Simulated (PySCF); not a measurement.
# C6H6F3N, a complex of two parts: NMR shifts and interaction energy, part 3 of 4

PySCF 2.14.0. Atoms count from 0, parts from 1. Earlier steps stand in the parts before.

### 9 Interaction energy: PBE0-D3(BJ)/def2-SVP, 1400 fs

Job settings and geometry (Å):

```
{"job": {"kind": "inter", "xc": "PBE0", "basis": "def2-SVP", "disp": "d3bj"}, "charge": 0, "multiplicity": 1, "parts": [{"atoms": "0-3", "charge": 0, "multiplicity": 1}, {"atoms": "4-15", "charge": 0, "multiplicity": 1}]}
F      0.480992     2.189608     2.029194
N      0.960666     2.918391     1.006889
F     -0.143514     3.210447     0.193715
F      1.627559     2.004297     0.288192
C     -1.502326    -1.396129    -0.023555
C     -2.116743    -0.206935    -0.271043
C     -1.566325     0.776925    -1.090814
C     -0.336342     0.499508    -1.646106
C      0.271695    -0.707034    -1.449490
C     -0.268348    -1.655481    -0.605947
H     -1.889763    -2.122606     0.630827
H     -3.034422     0.034808     0.214083
H     -2.118013     1.710501    -1.157046
H      0.175370     1.305859    -2.177282
H      1.272342    -0.842634    -1.849569
H      0.287259    -2.557168    -0.407062
```

With the program's defaults for keys left out, this is: PBE0-D3(BJ)/def2-SVP interaction energy, counterpoise and uncorrected, gas phase.

Standard output:

```text
part 1, own basis, geometry of the cluster
coarse grid: 4320 points
cycle   1  E = -353.1943230497  dE =  6.358e-01  |g| = 1.104e+00  |ddm| = 2.183e+00
cycle   2  E = -352.6266364275  dE =  5.677e-01  |g| = 2.170e+00  |ddm| = 1.867e+00
cycle   3  E = -353.4196325572  dE = -7.930e-01  |g| = 6.296e-02  |ddm| = 1.233e+00
cycle   4  E = -353.4194608020  dE =  1.718e-04  |g| = 7.285e-02  |ddm| = 9.228e-02
cycle   5  E = -353.4203282795  dE = -8.675e-04  |g| = 1.038e-02  |ddm| = 5.138e-02
cycle   6  E = -353.4203461053  dE = -1.783e-05  |g| = 1.265e-03  |ddm| = 6.880e-03
cycle   7  E = -353.4203465146  dE = -4.093e-07  |g| = 5.166e-04  |ddm| = 1.874e-03
final grid: 45808 points
cycle   8  E = -353.4598167623  dE = -3.023e-06  |g| = 4.048e-03  |ddm| = 6.169e-03
cycle   9  E = -353.4598108009  dE =  5.961e-06  |g| = 7.168e-03  |ddm| = 6.715e-03
cycle  10  E = -353.4598197400  dE = -8.939e-06  |g| = 2.091e-04  |ddm| = 4.149e-03
cycle  11  E = -353.4598197468  dE = -6.768e-09  |g| = 9.121e-05  |ddm| = 2.067e-04
cycle  12  E = -353.4598197480  dE = -1.231e-09  |g| = 3.457e-05  |ddm| = 8.024e-05
cycle  13  E = -353.4598197482  dE = -2.170e-10  |g| = 4.504e-06  |ddm| = 3.024e-05
converged SCF energy = -353.4598197482

part 2, own basis, geometry of the cluster
coarse grid: 10240 points
cycle   1  E = -231.7276672263  dE =  1.029e+00  |g| = 3.168e-01  |ddm| = 4.370e+00
cycle   2  E = -231.7299968484  dE = -2.330e-03  |g| = 3.212e-01  |ddm| = 9.159e-01
cycle   3  E = -231.7579951423  dE = -2.800e-02  |g| = 1.836e-02  |ddm| = 4.051e-01
cycle   4  E = -231.7580408297  dE = -4.569e-05  |g| = 1.096e-02  |ddm| = 3.992e-02
cycle   5  E = -231.7580658158  dE = -2.499e-05  |g| = 4.733e-03  |ddm| = 1.524e-02
cycle   6  E = -231.7580716346  dE = -5.819e-06  |g| = 9.372e-04  |ddm| = 5.696e-03
final grid: 99480 points
cycle   7  E = -231.7932580901  dE = -2.004e-05  |g| = 6.436e-03  |ddm| = 3.438e-02
cycle   8  E = -231.7932562623  dE =  1.828e-06  |g| = 7.074e-03  |ddm| = 1.650e-02
cycle   9  E = -231.7932697140  dE = -1.345e-05  |g| = 9.750e-04  |ddm| = 8.764e-03
cycle  10  E = -231.7932699757  dE = -2.617e-07  |g| = 2.362e-04  |ddm| = 1.322e-03
cycle  11  E = -231.7932699914  dE = -1.577e-08  |g| = 3.187e-05  |ddm| = 3.290e-04
cycle  12  E = -231.7932699916  dE = -1.522e-10  |g| = 2.034e-05  |ddm| = 4.904e-05
converged SCF energy = -231.7932699916

part 1, own basis, relaxed alone: E = -353.4617984123 (as before)

part 2, own basis, relaxed alone: E = -231.8008826193 (as before)

cluster
final grid: 145288 points
cycle   1  E = -585.2550320761  dE = -3.179e-03  |g| = 1.171e-02  |ddm| = 5.340e-01
cycle   2  E = -585.2550368314  dE = -4.755e-06  |g| = 1.228e-02  |ddm| = 2.761e-02
cycle   3  E = -585.2550594174  dE = -2.259e-05  |g| = 3.465e-03  |ddm| = 1.042e-02
cycle   4  E = -585.2550616168  dE = -2.199e-06  |g| = 7.057e-04  |ddm| = 3.253e-03
cycle   5  E = -585.2550617014  dE = -8.462e-08  |g| = 3.436e-04  |ddm| = 8.417e-04
cycle   6  E = -585.2550617243  dE = -2.288e-08  |g| = 3.237e-05  |ddm| = 3.009e-04
cycle   7  E = -585.2550617245  dE = -1.878e-10  |g| = 1.250e-05  |ddm| = 4.528e-05
converged SCF energy = -585.2550617245

part 1 in the basis of the cluster
final grid: 145288 points
cycle   1  E = -353.4630142627  dE = -3.191e-03  |g| = 1.125e-02  |ddm| = 4.456e-01
cycle   2  E = -353.4630390555  dE = -2.479e-05  |g| = 1.037e-02  |ddm| = 2.552e-02
cycle   3  E = -353.4630538815  dE = -1.483e-05  |g| = 4.008e-03  |ddm| = 9.442e-03
cycle   4  E = -353.4630565275  dE = -2.646e-06  |g| = 9.161e-04  |ddm| = 3.206e-03
cycle   5  E = -353.4630566792  dE = -1.517e-07  |g| = 2.634e-04  |ddm| = 7.839e-04
cycle   6  E = -353.4630566905  dE = -1.130e-08  |g| = 2.345e-05  |ddm| = 1.724e-04
cycle   7  E = -353.4630566906  dE = -9.283e-11  |g| = 3.822e-06  |ddm| = 1.820e-05
converged SCF energy = -353.4630566906

part 2 in the basis of the cluster
final grid: 145288 points
cycle   1  E = -231.7935249722  dE = -2.567e-04  |g| = 1.627e-03  |ddm| = 6.003e-02
cycle   2  E = -231.7935266658  dE = -1.694e-06  |g| = 9.551e-04  |ddm| = 4.083e-03
cycle   3  E = -231.7935268056  dE = -1.398e-07  |g| = 6.598e-04  |ddm| = 1.823e-03
cycle   4  E = -231.7935269201  dE = -1.144e-07  |g| = 2.170e-04  |ddm| = 9.221e-04
cycle   5  E = -231.7935269338  dE = -1.366e-08  |g| = 1.309e-05  |ddm| = 2.643e-04
cycle   6  E = -231.7935269338  dE = -3.956e-11  |g| = 4.140e-06  |ddm| = 2.602e-05
converged SCF energy = -231.7935269338

Interaction energy (kcal/mol)
  counterpoise       -0.350
  uncorrected        -2.541
  dispersion part    -1.305
  deformation         6.004
  binding             5.655

Decomposition of the uncorrected value (kcal/mol)
  electrostatic      -0.695
  Pauli               1.472
  orbital            -2.014
  dispersion         -1.305

Charge of each part in the cluster: 0.003 -0.003
```

Run time: 32 s. Hardware: 1 thread of Arm Neoverse V2, shared host; peak memory 0.64 GiB.

In short: -0.35 kcal/mol with counterpoise, basis-set superposition error 2.19.

### 10 Nuclear shieldings: 1700 fs

Job settings and geometry (Å):

```
{"job": {"kind": "nmr", "xc": "PBE0", "basis": "pcSseg-1", "pop": false}, "charge": 0, "multiplicity": 1, "parts": [{"atoms": "0-3", "charge": 0, "multiplicity": 1}, {"atoms": "4-15", "charge": 0, "multiplicity": 1}]}
F      1.288712     2.098723     1.737012
N      1.327553     2.911323     0.667099
F      0.016611     3.093370     0.347471
F      1.791732     2.119074    -0.307194
C     -1.170332    -1.938619     0.212143
C     -2.135600    -0.939469     0.173148
C     -1.930093     0.191363    -0.542626
C     -0.746142     0.315292    -1.262199
C      0.204511    -0.682627    -1.259483
C      0.011359    -1.832419    -0.511494
H     -1.338653    -2.842485     0.802997
H     -3.067009    -1.081519     0.757992
H     -2.618579     1.047395    -0.501213
H     -0.562475     1.227828    -1.824672
H      1.118789    -0.532391    -1.817120
H      0.794837    -2.612081    -0.398239
```

Method: GIAO PBE0/pcSseg-1 NMR shielding, non-relativistic, gas phase.

Standard output:

```text
coarse grid: 14560 points
cycle   1  E = -585.3482500170  dE =  1.702e+00  |g| = 1.107e+00  |ddm| = 3.830e+00
cycle   2  E = -584.8927660240  dE =  4.555e-01  |g| = 2.091e+00  |ddm| = 1.582e+00
cycle   3  E = -585.5727061000  dE = -6.799e-01  |g| = 1.140e-01  |ddm| = 9.048e-01
cycle   4  E = -585.5747041301  dE = -1.998e-03  |g| = 7.234e-02  |ddm| = 1.571e-01
cycle   5  E = -585.5758164500  dE = -1.112e-03  |g| = 1.086e-02  |ddm| = 6.483e-02
cycle   6  E = -585.5758306607  dE = -1.421e-05  |g| = 5.583e-03  |ddm| = 8.471e-03
cycle   7  E = -585.5758357177  dE = -5.057e-06  |g| = 9.464e-04  |ddm| = 3.789e-03
final grid: 145288 points
cycle   8  E = -585.6496736949  dE = -3.226e-05  |g| = 7.888e-03  |ddm| = 3.676e-02
cycle   9  E = -585.6496675436  dE =  6.151e-06  |g| = 9.946e-03  |ddm| = 1.582e-02
cycle  10  E = -585.6496889254  dE = -2.138e-05  |g| = 1.617e-03  |ddm| = 7.820e-03
cycle  11  E = -585.6496893555  dE = -4.301e-07  |g| = 2.763e-04  |ddm| = 1.066e-03
cycle  12  E = -585.6496893695  dE = -1.398e-08  |g| = 4.388e-05  |ddm| = 1.999e-04
cycle  13  E = -585.6496893697  dE = -1.942e-10  |g| = 3.120e-05  |ddm| = 6.152e-05
converged SCF energy = -585.6496893697

GIAO shielding tensors (ppm)
atom      isotropic    diamagn.    paramagn.     s11        s22        s33       span
  0 F       89.808     473.389    -383.581   -117.733     88.552    298.605    416.338
  1 N     -133.076     254.855    -387.931   -175.888   -160.950    -62.391    113.497
  2 F       78.857     473.500    -394.643   -146.825     70.603    312.794    459.618
  3 F       93.192     474.335    -381.143   -109.712     97.250    292.039    401.751
  4 C       50.898     253.394    -202.496    -60.249     37.836    175.107    235.355
  5 C       54.892     253.488    -198.596    -52.777     41.834    175.619    228.396
  6 C       54.414     254.866    -200.452    -55.928     41.777    177.393    233.321
  7 C       50.451     254.748    -204.297    -61.238     35.149    177.442    238.679
  8 C       53.073     254.079    -201.006    -56.859     37.136    178.941    235.800
  9 C       50.316     254.886    -204.570    -63.085     39.671    174.361    237.447
 10 H       23.960      29.659      -5.699     20.502     24.553     26.826      6.324
 11 H       23.778      28.985      -5.207     20.083     24.945     26.307      6.224
 12 H       23.808      30.532      -6.724     20.776     23.970     26.677      5.901
 13 H       23.959      32.032      -8.073     22.280     23.307     26.290      4.010
 14 H       24.104      32.015      -7.910     21.247     23.915     27.150      5.903
 15 H       23.500      30.226      -6.726     20.412     24.022     26.064      5.652
```

Run time: 30 s. Hardware: 1 thread of Arm Neoverse V2, shared host; peak memory 1 GiB.

In short: δ C9 136.6, C7 136.5, C4 136.0, C8 133.9, H15 8.22, H11 7.94 ppm.

### 11 Interaction energy: PBE0-D3(BJ)/def2-SVP, 1700 fs

Settings changed since step 10:

```diff
@@ -1,2 +1,2 @@
-{"job": {"kind": "nmr", "xc": "PBE0", "basis": "pcSseg-1", "pop": false}, "charge": 0, "multiplicity": 1, "parts": [{"atoms": "0-3", "charge": 0, "multiplicity": 1}, {"atoms": "4-15", "charge": 0, "multiplicity": 1}]}
+{"job": {"kind": "inter", "xc": "PBE0", "basis": "def2-SVP", "disp": "d3bj"}, "charge": 0, "multiplicity": 1, "parts": [{"atoms": "0-3", "charge": 0, "multiplicity": 1}, {"atoms": "4-15", "charge": 0, "multiplicity": 1}]}
 F      1.288712     2.098723     1.737012
```

With the program's defaults for keys left out, this is: PBE0-D3(BJ)/def2-SVP interaction energy, counterpoise and uncorrected, gas phase.

Standard output:

```text
part 1, own basis, geometry of the cluster
coarse grid: 4320 points
cycle   1  E = -353.2079656593  dE =  6.809e-01  |g| = 1.083e+00  |ddm| = 2.210e+00
cycle   2  E = -352.7288278851  dE =  4.791e-01  |g| = 2.039e+00  |ddm| = 1.778e+00
cycle   3  E = -353.4211568944  dE = -6.923e-01  |g| = 4.144e-02  |ddm| = 1.158e+00
cycle   4  E = -353.4213510116  dE = -1.941e-04  |g| = 2.722e-02  |ddm| = 5.000e-02
cycle   5  E = -353.4214430469  dE = -9.204e-05  |g| = 1.258e-02  |ddm| = 2.323e-02
cycle   6  E = -353.4214692009  dE = -2.615e-05  |g| = 1.420e-03  |ddm| = 8.750e-03
cycle   7  E = -353.4214696498  dE = -4.489e-07  |g| = 3.720e-04  |ddm| = 1.730e-03
final grid: 45808 points
cycle   8  E = -353.4615020856  dE = -2.692e-06  |g| = 4.137e-03  |ddm| = 7.044e-03
cycle   9  E = -353.4614965273  dE =  5.558e-06  |g| = 7.075e-03  |ddm| = 6.680e-03
cycle  10  E = -353.4615051514  dE = -8.624e-06  |g| = 1.790e-04  |ddm| = 4.080e-03
cycle  11  E = -353.4615051568  dE = -5.457e-09  |g| = 4.816e-05  |ddm| = 1.654e-04
cycle  12  E = -353.4615051571  dE = -2.609e-10  |g| = 2.884e-05  |ddm| = 4.864e-05
converged SCF energy = -353.4615051571

part 2, own basis, geometry of the cluster
coarse grid: 10240 points
cycle   1  E = -231.7334146162  dE =  9.388e-01  |g| = 3.105e-01  |ddm| = 4.293e+00
cycle   2  E = -231.7347065190  dE = -1.292e-03  |g| = 3.194e-01  |ddm| = 8.877e-01
cycle   3  E = -231.7626525997  dE = -2.795e-02  |g| = 1.838e-02  |ddm| = 3.860e-01
cycle   4  E = -231.7626638278  dE = -1.123e-05  |g| = 1.565e-02  |ddm| = 4.264e-02
cycle   5  E = -231.7627268834  dE = -6.306e-05  |g| = 5.478e-03  |ddm| = 2.296e-02
cycle   6  E = -231.7627355136  dE = -8.630e-06  |g| = 5.722e-04  |ddm| = 6.437e-03
final grid: 99480 points
cycle   7  E = -231.7980042073  dE = -1.669e-05  |g| = 6.106e-03  |ddm| = 3.409e-02
cycle   8  E = -231.7980034710  dE =  7.362e-07  |g| = 6.485e-03  |ddm| = 1.486e-02
cycle   9  E = -231.7980149270  dE = -1.146e-05  |g| = 3.494e-04  |ddm| = 7.536e-03
cycle  10  E = -231.7980149490  dE = -2.198e-08  |g| = 1.885e-04  |ddm| = 5.803e-04
cycle  11  E = -231.7980149588  dE = -9.763e-09  |g| = 3.124e-05  |ddm| = 2.344e-04
cycle  12  E = -231.7980149590  dE = -1.837e-10  |g| = 1.932e-05  |ddm| = 5.300e-05
converged SCF energy = -231.7980149590

part 1, own basis, relaxed alone: E = -353.4617984123 (as before)

part 2, own basis, relaxed alone: E = -231.8008826193 (as before)

cluster
final grid: 145288 points
cycle   1  E = -585.2616971729  dE = -2.758e-03  |g| = 9.121e-03  |ddm| = 4.583e-01
cycle   2  E = -585.2617074917  dE = -1.032e-05  |g| = 7.840e-03  |ddm| = 2.205e-02
cycle   3  E = -585.2617162579  dE = -8.766e-06  |g| = 2.708e-03  |ddm| = 7.142e-03
cycle   4  E = -585.2617175775  dE = -1.320e-06  |g| = 6.303e-04  |ddm| = 2.365e-03
cycle   5  E = -585.2617176576  dE = -8.011e-08  |g| = 1.462e-04  |ddm| = 6.444e-04
cycle   6  E = -585.2617176621  dE = -4.465e-09  |g| = 3.655e-05  |ddm| = 1.614e-04
cycle   7  E = -585.2617176623  dE = -2.403e-10  |g| = 9.645e-06  |ddm| = 3.582e-05
converged SCF energy = -585.2617176623

part 1 in the basis of the cluster
final grid: 145288 points
cycle   1  E = -353.4642148782  dE = -2.709e-03  |g| = 9.604e-03  |ddm| = 3.941e-01
cycle   2  E = -353.4642373644  dE = -2.249e-05  |g| = 8.240e-03  |ddm| = 2.140e-02
cycle   3  E = -353.4642465855  dE = -9.221e-06  |g| = 3.245e-03  |ddm| = 7.230e-03
cycle   4  E = -353.4642482798  dE = -1.694e-06  |g| = 7.439e-04  |ddm| = 2.529e-03
cycle   5  E = -353.4642483823  dE = -1.026e-07  |g| = 1.412e-04  |ddm| = 6.161e-04
cycle   6  E = -353.4642483855  dE = -3.193e-09  |g| = 2.437e-05  |ddm| = 9.810e-05
cycle   7  E = -353.4642483856  dE = -1.011e-10  |g| = 2.116e-06  |ddm| = 1.713e-05
converged SCF energy = -353.4642483856

part 2 in the basis of the cluster
final grid: 145288 points
cycle   1  E = -231.7982420923  dE = -2.274e-04  |g| = 1.539e-03  |ddm| = 5.934e-02
cycle   2  E = -231.7982436969  dE = -1.605e-06  |g| = 8.314e-04  |ddm| = 4.204e-03
cycle   3  E = -231.7982438035  dE = -1.066e-07  |g| = 5.736e-04  |ddm| = 1.555e-03
cycle   4  E = -231.7982438881  dE = -8.459e-08  |g| = 1.924e-04  |ddm| = 7.912e-04
cycle   5  E = -231.7982438990  dE = -1.091e-08  |g| = 1.398e-05  |ddm| = 2.300e-04
cycle   6  E = -231.7982438990  dE = -4.405e-11  |g| = 4.746e-06  |ddm| = 2.434e-05
converged SCF energy = -231.7982438990

Interaction energy (kcal/mol)
  counterpoise       -0.620
  uncorrected        -2.485
  dispersion part    -1.106
  deformation         1.993
  binding             1.373

Decomposition of the uncorrected value (kcal/mol)
  electrostatic      -0.428
  Pauli               0.792
  orbital            -1.744
  dispersion         -1.106

Charge of each part in the cluster: 0.002 -0.002
```

Wall time 32 s (1 thread of Arm Neoverse V2, shared host); peak memory 0.64 GiB.

Counterpoise interaction energy: -0.62 kcal/mol.

### 12 Nuclear shieldings: 2000 fs

Job settings and geometry (Å):

```
{"job": {"kind": "nmr", "xc": "PBE0", "basis": "pcSseg-1", "pop": false}, "charge": 0, "multiplicity": 1, "parts": [{"atoms": "0-3", "charge": 0, "multiplicity": 1}, {"atoms": "4-15", "charge": 0, "multiplicity": 1}]}
F      1.646252     2.233544     1.705975
N      1.542317     3.055679     0.562325
F      0.291111     3.566508     0.661876
F      1.501949     2.107710    -0.407019
C     -1.234065    -2.130737     0.466268
C     -2.052333    -1.039663     0.640515
C     -1.864088     0.088565    -0.174678
C     -0.921332     0.110291    -1.159936
C     -0.139124    -1.012815    -1.388280
C     -0.271242    -2.127836    -0.543542
H     -1.359139    -3.048219     1.099452
H     -2.837167    -0.993657     1.382467
H     -2.530637     0.953322    -0.054034
H     -0.889985     0.915122    -1.872168
H      0.644818    -0.951568    -2.135297
H      0.367584    -2.973960    -0.689918
```

Method: GIAO PBE0/pcSseg-1 NMR shielding, non-relativistic, gas phase.

Standard output:

```text
coarse grid: 14560 points
cycle   1  E = -585.3229144639  dE =  1.573e+00  |g| = 1.145e+00  |ddm| = 3.782e+00
cycle   2  E = -584.6939278458  dE =  6.290e-01  |g| = 2.357e+00  |ddm| = 1.685e+00
cycle   3  E = -585.5689828759  dE = -8.751e-01  |g| = 1.302e-01  |ddm| = 1.003e+00
cycle   4  E = -585.5711452910  dE = -2.162e-03  |g| = 9.843e-02  |ddm| = 1.819e-01
cycle   5  E = -585.5729161281  dE = -1.771e-03  |g| = 2.329e-02  |ddm| = 7.302e-02
cycle   6  E = -585.5729957507  dE = -7.962e-05  |g| = 5.854e-03  |ddm| = 1.548e-02
cycle   7  E = -585.5730017923  dE = -6.042e-06  |g| = 7.584e-04  |ddm| = 4.323e-03
final grid: 145288 points
cycle   8  E = -585.6467618668  dE = -3.422e-05  |g| = 7.857e-03  |ddm| = 3.787e-02
cycle   9  E = -585.6467562848  dE =  5.582e-06  |g| = 9.744e-03  |ddm| = 1.635e-02
cycle  10  E = -585.6467771756  dE = -2.089e-05  |g| = 1.895e-03  |ddm| = 8.048e-03
cycle  11  E = -585.6467777605  dE = -5.848e-07  |g| = 2.969e-04  |ddm| = 1.164e-03
cycle  12  E = -585.6467777764  dE = -1.592e-08  |g| = 4.607e-05  |ddm| = 2.107e-04
cycle  13  E = -585.6467777767  dE = -2.638e-10  |g| = 3.128e-05  |ddm| = 5.254e-05
converged SCF energy = -585.6467777767

GIAO shielding tensors (ppm)
atom      isotropic    diamagn.    paramagn.     s11        s22        s33       span
  0 F       11.087     473.022    -461.935   -262.097    -34.645    330.004    592.101
  1 N     -160.069     259.528    -419.596   -229.053   -167.232    -83.922    145.131
  2 F       65.945     471.785    -405.840   -144.539     63.744    278.629    423.168
  3 F       60.032     474.905    -414.873   -150.688     50.666    280.118    430.806
  4 C       51.772     252.561    -200.789    -56.580     37.408    174.487    231.066
  5 C       52.439     253.587    -201.148    -59.065     38.643    177.740    236.805
  6 C       51.334     253.616    -202.282    -61.105     38.758    176.349    237.454
  7 C       53.060     252.218    -199.158    -61.543     40.729    179.995    241.539
  8 C       49.380     255.403    -206.023    -65.976     36.214    177.901    243.877
  9 C       50.683     253.141    -202.458    -61.574     35.118    178.503    240.077
 10 H       23.454      28.098      -4.644     19.925     24.596     25.842      5.917
 11 H       23.936      30.191      -6.255     20.836     24.047     26.924      6.088
 12 H       23.844      30.678      -6.835     20.785     23.944     26.801      6.016
 13 H       24.107      31.943      -7.836     22.182     23.525     26.614      4.433
 14 H       23.912      31.608      -7.696     21.195     23.475     27.066      5.871
 15 H       24.091      30.744      -6.653     21.081     24.039     27.153      6.072
```

Run time: 30 s. Hardware: 1 thread of Arm Neoverse V2, shared host; peak memory 1 GiB.

In short: δ C8 137.5, C9 136.2, C6 135.6, C4 135.2, H10 8.26, H12 7.87 ppm.

[end of part 3 of 4]
